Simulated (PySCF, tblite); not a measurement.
**C₄H₇BBrF: geometry, infrared bands and NMR shifts**

Wanted: the infrared bands and NMR shifts of C₄H₇BBrF (`CC(C)=CB(F)Br`), by calculation.

Computed with tblite 0.8.0 and PySCF 2.14.0, with density-fitted response routines of our own, on a single molecule in the gas phase. Atoms are numbered from 0 throughout.

## 1. Starting geometry

14 atoms, charge 0, multiplicity 1; geometry from: force field or distance geometry start.

Bonds of the start (Å): C0–C1 1.50, C1–C2 1.48, C1–C3 1.34, C3–B4 1.57, B4–F5 1.46, B4–Br6 2.01, C0–H7 1.11, C0–H8 1.11, C0–H9 1.12, C2–H10 1.11, C2–H11 1.10, C2–H12 1.11, C3–H13 1.08.

## 2. Optimising the geometry with GFN2-xTB

Job settings and geometry (Å):

```
{"job": {"kind": "relax", "xc": "GFN2-xTB", "basis": "xTB"}, "charge": 0, "multiplicity": 1}
C     -0.551200    -1.254600     0.534200
C     -0.380600     0.150900     0.040000
C     -1.501400     1.119800     0.106700
C      0.780500     0.599400    -0.455000
B      2.043500    -0.325100    -0.551500
F      2.084600    -1.186600    -1.724900
Br     3.709600     0.031200     0.507100
H     -0.777900    -1.948700    -0.297500
H      0.397500    -1.560800     1.019400
H     -1.332700    -1.331800     1.332500
H     -1.077900     2.126000    -0.116000
H     -2.036400     1.111600     1.072600
H     -2.204600     0.846500    -0.706100
H      0.846300     1.621900    -0.783600
```

Command:

```bash
OMP_NUM_THREADS=1 python probes_run.py task.json out
```

This one command runs all jobs of the session in turn.

Log:

```text
step      E/eV     max force
  0    -604.55120    3.345
  1    -604.87809    2.144
  2    -604.97242    3.895
  3    -605.10531    0.773
  4    -605.14533    0.485
  5    -605.17267    0.346
  6    -605.17880    0.279
  7    -605.19593    0.316
  8    -605.20018    0.292
  9    -605.20858    0.208
 10    -605.21272    0.163
 11    -605.21689    0.146
 12    -605.21985    0.131
 13    -605.22308    0.166
 14    -605.22662    0.161
 15    -605.23059    0.157
 16    -605.23344    0.128
 17    -605.23498    0.083
 18    -605.23609    0.084
 19    -605.23733    0.111
 20    -605.23870    0.115
 21    -605.24009    0.089
 22    -605.24163    0.103
 23    -605.24401    0.158
 24    -605.24855    0.295
 25    -605.25689    0.470
 26    -605.26657    0.572
 27    -605.28105    0.331
 28    -605.29568    0.332
 29    -605.30511    0.446
 30    -605.31024    0.594
 31    -605.32506    0.276
 32    -605.34025    0.199
 33    -605.35786    0.277
 34    -605.36493    0.291
 35    -605.37200    0.270
 36    -605.38064    0.275
 37    -605.39159    0.284
 38    -605.40308    0.244
 39    -605.41117    0.250
 40    -605.41650    0.217
 41    -605.41168    0.595
 42    -605.42413    0.165
 43    -605.42684    0.130
 44    -605.43300    0.183
 45    -605.43516    0.198
 46    -605.44139    0.184
 47    -605.44472    0.155
 48    -605.44687    0.143
 49    -605.44863    0.144
 50    -605.44995    0.155
 51    -605.45061    0.064
 52    -605.45087    0.048
 53    -605.45110    0.047
 54    -605.45131    0.037
 55    -605.45147    0.031
 56    -605.45156    0.030
 57    -605.45165    0.026
 58    -605.45177    0.034
 59    -605.45191    0.032
 60    -605.45203    0.030
 61    -605.45214    0.032
 62    -605.45228    0.032
 63    -605.45248    0.043
 64    -605.45270    0.042
 65    -605.45287    0.029
 66    -605.45300    0.026
 67    -605.45312    0.033
 68    -605.45325    0.034
 69    -605.45338    0.026
 70    -605.45348    0.031
 71    -605.45359    0.037
 72    -605.45374    0.036
 73    -605.45388    0.034
 74    -605.45398    0.026
 75    -605.45404    0.016
 76    -605.45409    0.017
 77    -605.45417    0.023
 78    -605.45428    0.029
 79    -605.45440    0.027
 80    -605.45451    0.026
 81    -605.45463    0.030
 82    -605.45477    0.027
 83    -605.45495    0.031
 84    -605.45514    0.033
 85    -605.45531    0.035
 86    -605.45547    0.031
 87    -605.45562    0.025
 88    -605.45577    0.026
 89    -605.45589    0.020
 90    -605.45596    0.025
 91    -605.45602    0.023
 92    -605.45608    0.019
 93    -605.45618    0.017
 94    -605.45625    0.015
 95    -605.45635    0.039
 96    -605.45642    0.019
 97    -605.45647    0.021
 98    -605.45650    0.018
 99    -605.45651    0.013
100    -605.45653    0.010
101    -605.45657    0.009
```

The steps of the relaxation: (not every step is listed)

| step | energy from step 0 (eV) | largest force (eV/Å) |
| --- | --- | --- |
| 0 | 0.0000 | 3.3452 |
| 1 | -0.3269 | 2.1444 |
| 2 | -0.4212 | 3.8951 |
| 3 | -0.5541 | 0.7730 |
| 4 | -0.5941 | 0.4852 |
| 5 | -0.6215 | 0.3461 |
| 6 | -0.6276 | 0.2789 |
| 7 | -0.6447 | 0.3159 |
| 8 | -0.6490 | 0.2922 |
| 16 | -0.6822 | 0.1284 |
| 24 | -0.6974 | 0.2947 |
| 32 | -0.7890 | 0.1991 |
| 40 | -0.8653 | 0.2172 |
| 48 | -0.8957 | 0.1433 |
| 56 | -0.9004 | 0.0304 |
| 64 | -0.9015 | 0.0420 |
| 72 | -0.9025 | 0.0356 |
| 80 | -0.9033 | 0.0263 |
| 88 | -0.9046 | 0.0258 |
| 96 | -0.9052 | 0.0190 |
| 97 | -0.9053 | 0.0210 |
| 98 | -0.9053 | 0.0185 |
| 99 | -0.9053 | 0.0127 |
| 100 | -0.9053 | 0.0102 |
| 101 | -0.9054 | 0.0094 |

Close pairs (by a distance rule), those that changed most:

| bond | before (Å) | after (Å) | change (Å) |
| --- | --- | --- | --- |
| B4–F5 | 1.456 | 1.324 | -0.132 |
| B4–Br6 | 2.006 | 1.892 | -0.113 |
| C3–B4 | 1.568 | 1.531 | -0.037 |
| C0–H9 | 1.120 | 1.089 | -0.031 |
| C2–H10 | 1.114 | 1.087 | -0.028 |
| C0–H8 | 1.109 | 1.084 | -0.025 |
| C2–H12 | 1.109 | 1.089 | -0.020 |
| C0–H7 | 1.107 | 1.091 | -0.016 |

The final coordinates are the input of the step that follows.

## 3. Vibrational analysis with GFN2-xTB

Job settings and geometry (Å):

```
{"job": {"kind": "ir", "xc": "GFN2-xTB", "basis": "xTB"}, "charge": 0, "multiplicity": 1}
C     -0.707259    -1.287364     0.271559
C     -0.333395     0.137359     0.031223
C     -1.477149     1.096327     0.108096
C      0.916771     0.562052    -0.234723
B      2.213087    -0.246725    -0.327067
F      2.308647    -1.553594    -0.136058
Br     3.850069     0.612231    -0.731724
H     -1.268537    -1.661490    -0.585617
H      0.156191    -1.925402     0.419246
H     -1.357101    -1.360022     1.142286
H     -1.200238     2.084081    -0.249914
H     -1.806289     1.185202     1.144026
H     -2.321750     0.727078    -0.471514
H      1.026274     1.629794    -0.401984
```

Log:

```text
mode    cm-1     km/mol
  1      42.0      0.05
  2      75.2      0.16
  3     104.3      0.10
  4     132.5      1.44
  5     141.3      3.86
  6     234.2      0.80
  7     289.9      8.12
  8     372.1      1.49
  9     433.8      2.77
 10     438.4     33.82
 11     497.0     53.07
 12     711.1     57.81
 13     841.4     55.19
 14     853.2     39.73
 15     971.1     46.07
 16     978.6     72.34
 17     982.0     14.05
 18    1061.8     14.86
 19    1079.6      8.27
 20    1209.7     23.13
 21    1272.6    332.12
 22    1358.6     47.95
 23    1395.5     29.20
 24    1404.1     28.17
 25    1461.5      5.68
 26    1467.5      3.77
 27    1473.9     18.13
 28    1478.2     41.35
 29    1646.0    406.95
 30    2994.6      5.06
 31    2997.3     19.39
 32    3020.1      6.76
 33    3024.5     26.57
 34    3028.3     42.38
 35    3052.8     29.78
 36    3097.6      8.93
```

Which atoms move in the most intense modes:

| cm⁻¹ | km/mol | atoms |
| --- | --- | --- |
| 497 | 53.1 | B4 50 %, C3 17 %, C1 12 % |
| 711 | 57.8 | C3 41 %, B4 30 %, F5 12 % |
| 841 | 55.2 | H13 24 %, C3 18 %, C0 15 %, C2 11 % |
| 971 | 46.1 | H10 17 %, H12 16 %, B4 16 %, C0 11 % |
| 979 | 72.3 | H8 20 %, B4 19 %, H9 10 % |
| 1273 | 332.1 | B4 68 %, F5 16 % |
| 1359 | 48.0 | H13 48 %, C1 25 % |
| 1646 | 406.9 | C1 53 %, C3 39 % |

## 4. NMR shieldings: PBE0/pcSseg-1

Same as in step 3 but for these lines:

```diff
@@ -1,2 +1,2 @@
-{"job": {"kind": "ir", "xc": "GFN2-xTB", "basis": "xTB"}, "charge": 0, "multiplicity": 1}
+{"job": {"kind": "nmr", "xc": "PBE0", "basis": "pcSseg-1"}, "charge": 0, "multiplicity": 1}
 C     -0.707259    -1.287364     0.271559
```

Level: GIAO PBE0/pcSseg-1 NMR shielding, non-relativistic, gas phase.

Log:

```text
coarse grid: 55840 points
cycle   1  E = -2854.5895557170  dE = -4.337e-01  |g| = 8.686e-01  |ddm| = 3.452e+00
cycle   2  E = -2854.5643288572  dE =  2.523e-02  |g| = 7.953e-01  |ddm| = 8.452e-01
cycle   3  E = -2854.6530577030  dE = -8.873e-02  |g| = 2.150e-01  |ddm| = 5.761e-01
cycle   4  E = -2854.6593937510  dE = -6.336e-03  |g| = 4.898e-02  |ddm| = 1.393e-01
cycle   5  E = -2854.6598471207  dE = -4.534e-04  |g| = 8.982e-03  |ddm| = 4.290e-02
cycle   6  E = -2854.6598658421  dE = -1.872e-05  |g| = 2.396e-03  |ddm| = 1.031e-02
cycle   7  E = -2854.6598669558  dE = -1.114e-06  |g| = 1.110e-03  |ddm| = 2.777e-03
final grid: 118328 points
cycle   8  E = -2854.6598650937  dE =  6.098e-07  |g| = 1.924e-03  |ddm| = 2.646e-03
cycle   9  E = -2854.6598628989  dE =  2.195e-06  |g| = 3.495e-03  |ddm| = 4.290e-03
cycle  10  E = -2854.6598660201  dE = -3.121e-06  |g| = 1.226e-04  |ddm| = 2.842e-03
cycle  11  E = -2854.6598660236  dE = -3.555e-09  |g| = 8.554e-06  |ddm| = 1.103e-04
cycle  12  E = -2854.6598660236  dE = -2.774e-11  |g| = 3.929e-06  |ddm| = 1.571e-05
converged SCF energy = -2854.6598660236

GIAO shielding tensors (ppm)
atom      isotropic    diamagn.    paramagn.     s11        s22        s33       span
  0 C      162.007     249.030     -87.022    142.967    158.592    184.462     41.496
  1 C        7.206     260.045    -252.839   -112.634    -25.622    159.875    272.510
  2 C      154.455     248.254     -93.800    133.490    143.280    186.594     53.104
  3 C       58.190     256.511    -198.322    -42.478     82.408    134.639    177.116
  4 B       57.265     190.885    -133.620     21.995     74.147     75.654     53.658
  5 F      202.125     469.513    -267.389     49.824    147.283    409.266    359.442
  6 Br    2299.430    3124.439    -825.008   1825.964   2393.840   2678.487    852.523
  7 H       29.899      29.683       0.216     26.852     27.522     35.324      8.472
  8 H       28.485      30.975      -2.490     22.519     29.250     33.687     11.169
  9 H       30.053      30.004       0.049     26.212     28.927     35.021      8.808
 10 H       29.749      30.614      -0.865     25.588     29.259     34.400      8.813
 11 H       29.519      29.299       0.219     26.602     27.489     34.465      7.864
 12 H       29.705      29.552       0.154     26.076     28.668     34.372      8.296
 13 H       25.660      33.000      -7.340     21.935     22.513     32.533     10.598
```

Wall time 60 s (1 thread of Arm Neoverse N1, shared host); peak memory 0.77 GiB.

The references, computed at this level on geometries of the same kind, shield at (ppm): 1H TMS 31.72, 13C TMS 186.9, 19F CFCl3 170.9, 11B BF3·OEt2 100.1, 79Br HBr 2622. Their shielding less the atom's gives the shift. The references are single molecules in the gas phase, so shifts against H2O, NH3, PH3, H3PO4 or CFCl3 are not on the usual liquid scales and can be off by tens of ppm. Atoms listed in one row are averaged.

| atoms | environment | σ (ppm) | δ (ppm) | δ scaled to CDCl3 |
| --- | --- | --- | --- | --- |
| C1 | fully substituted alkene carbon | 7.2 | 179.7 | 173.5 |
| C3 | alkene CH | 58.2 | 128.7 | 123.7 |
| C2 | allylic methyl carbon | 154.5 | 32.5 | 29.8 |
| C0 | allylic methyl carbon | 162.0 | 24.9 | 22.4 |
| H13 | hydrogen on an alkene CH | 25.66 | 6.06 | 5.82 |
| H7, H8, H9 | hydrogen on an allylic methyl carbon | 29.48 | 2.24 | 2.21 |
| H10, H11, H12 | hydrogen on an allylic methyl carbon | 29.66 | 2.06 | 2.05 |
| B4 | boron bonded to C, Br, F | 57.3 | 42.8 | – |
| F5 | fluorine bonded to B | 202.1 | -31.2 | – |
| Br6 | bromine bonded to B | 2299 | 323 | – |

The scaled column applies a straight-line fit of computed shieldings to shifts measured in CDCl3, with any fitted terms for Cl, Br or S neighbours, and one for carbons that bear F (root-mean-square error 0.16 ppm for H, 1.9 ppm for C).

Charges from the same density, by scheme (e):

| atoms | Mulliken | IAO | Hirshfeld | ESP fit |
| --- | --- | --- | --- | --- |
| C0 | -0.18 | -0.44 | -0.12 | -0.56 |
| C1 | -0.42 | 0.12 | 0.06 | 0.59 |
| C2 | -0.16 | -0.43 | -0.11 | -0.74 |
| C3 | -0.25 | -0.36 | -0.17 | -0.57 |
| B4 | 0.68 | 0.36 | 0.20 | 0.42 |
| F5 | -0.28 | -0.30 | -0.12 | -0.23 |
| Br6 | -0.27 | -0.04 | -0.08 | -0.14 |

Mayer bond orders: C0–C1 1.07, C1–C2 1.07, C1–C3 1.80, C3–B4 1.05, B4–F5 1.10, B4–Br6 1.03.

The fields below are evaluated on a grid from the run's orbitals.

Frontier orbitals at PBE0/pcSseg-1, with the share of their density that lies nearest to each atom:

| orbital | energy (eV) | lies on |
| --- | --- | --- |
| HOMO | -7.70 | C3 37 %; C1 24 %; Br6 15 % |
| LUMO | -1.58 | B4 32 %; C1 30 %; C3 11 % |

ELF in a plane through or near 10 of the atoms.

Ten even steps from '0' (0.00) to '9' (1.00):
```
0000000000000000000000000000
0000000000000000000000000000
0000000000000000000000000000
0000000000004510000000000000
0000000011019941110000000000
0000002355119974441000000000
0000005888408931762000000000
0000004836502623551000000000
0002201588200398410000000000
0036651221453546411100000000
0158866833963945856630000000
0168642774825658536620000000
0158465451577514445310000000
0037623750699805995100000000
0014788850599808998100000000
0002467630299506997100000000
0000134300023001772000000000
0000000000000000000000000000
0000000000000000000000000000
0000000000000000000000000000
```
The map spans 12.8 Å across and 9.1 Å up, centred on the molecule. Atoms in the plane (x, y in Å): C0 (0.6, 1.4), C1 (0.3, -0.1), C2 (1.6, -0.9), C3 (-0.9, -0.7), B4 (-2.3, 0.0), F5 (-2.5, 1.3), Br6 (-3.8, -1.1), H8 (-0.3, 1.9), H10 (1.4, -2.0), H13 (-0.9, -1.8).

log10 of the density (e/Å³) in the same plane.

Ten even steps from ' ' (-4.0) to '@' (1.8):
```
                                                        
                                                        
                      ..::::::::::....                  
              ..::::::::--==--------::..                
            ::--====--====++++======--::..              
          ::==++++++====++******++++==::..              
        ..--++##%%%%**++**####%%****==--::              
    ..::::--++##@@%%**++++**##%%**++==--::..            
  ..::--====++**####**++++**####**++==--::..            
  ::--==++++++****##********####**++++==--::..          
..::==++********##%%########%%####****++==--..          
..--==++##%%%%##******##@@##**####@@##**==--..          
..--==**##@@@@##**++**####**++**##%%**++==--..          
..--==++**####**++==++**##**++++####**++--::..          
  ::--==++****++====++++**++==++****++==--::            
  ..----====++====----======--==++++==--::..            
    ::::----------::::----::::--------::..              
      ..::::::::................::::....                
                                                        
                                                        
```
The map spans 12.8 Å across and 9.1 Å up, centred on the molecule. Atoms in the plane (x, y in Å): C0 (0.6, 1.4), C1 (0.3, -0.1), C2 (1.6, -0.9), C3 (-0.9, -0.7), B4 (-2.3, 0.0), F5 (-2.5, 1.3), Br6 (-3.8, -1.1), H8 (-0.3, 1.9), H10 (1.4, -2.0), H13 (-0.9, -1.8).

On the surface of density 0.002 e/bohr³ the electrostatic potential runs from -0.81 V near F5 to 0.99 V near B4.

## 5. Summary of results

```
                                                              quantity                         value
                             strongest single infrared mode (GFN2-xTB)         1646 cm⁻¹, 407 km/mol
                                          zero-point energy (GFN2-xTB)                 65.2 kcal/mol
                                13C shifts against TMS (PBE0/pcSseg-1)  179.7, 128.7, 32.5, 24.9 ppm
1H shifts against TMS (PBE0/pcSseg-1, means over atoms taken as alike)          6.06, 2.24, 2.06 ppm
                           11B shifts against BF3·OEt2 (PBE0/pcSseg-1)                      42.8 ppm
                              19F shifts against CFCl3 (PBE0/pcSseg-1)                     -31.2 ppm
                               79Br shifts against HBr (PBE0/pcSseg-1)                       323 ppm
                                 surface potential, least and greatest            -0.81 V and 0.99 V
```

In words: Relaxing lowered the energy by 0.905 eV in 101 steps; the close pair that moved most is B4–F5, from 1.456 to 1.324 Å. No mode is imaginary among the 36: a minimum at this level. The strongest single mode, at 1646 cm⁻¹, moves mainly C1 and C3. GFN2-xTB is a fitted tight-binding method: band positions and strengths are rough. Its intensities can rank the bands wrongly. The most deshielded hydrogen is H13 (hydrogen on an alkene CH), at 6.06 ppm: a vinylic proton, deshielded by the sp2 carbon and the C=C anisotropy. At PBE0/pcSseg-1: The widest tensor belongs to Br6: span 853 ppm, with a paramagnetic part of -825 ppm. By nearest atom (PBE0/pcSseg-1), the HOMO sits on C3 37 %; C1 24 % and the LUMO on B4 32 %; C1 30 %. Spin-orbit coupling is left out, which matters for shieldings and couplings at and beside the heavy atoms.
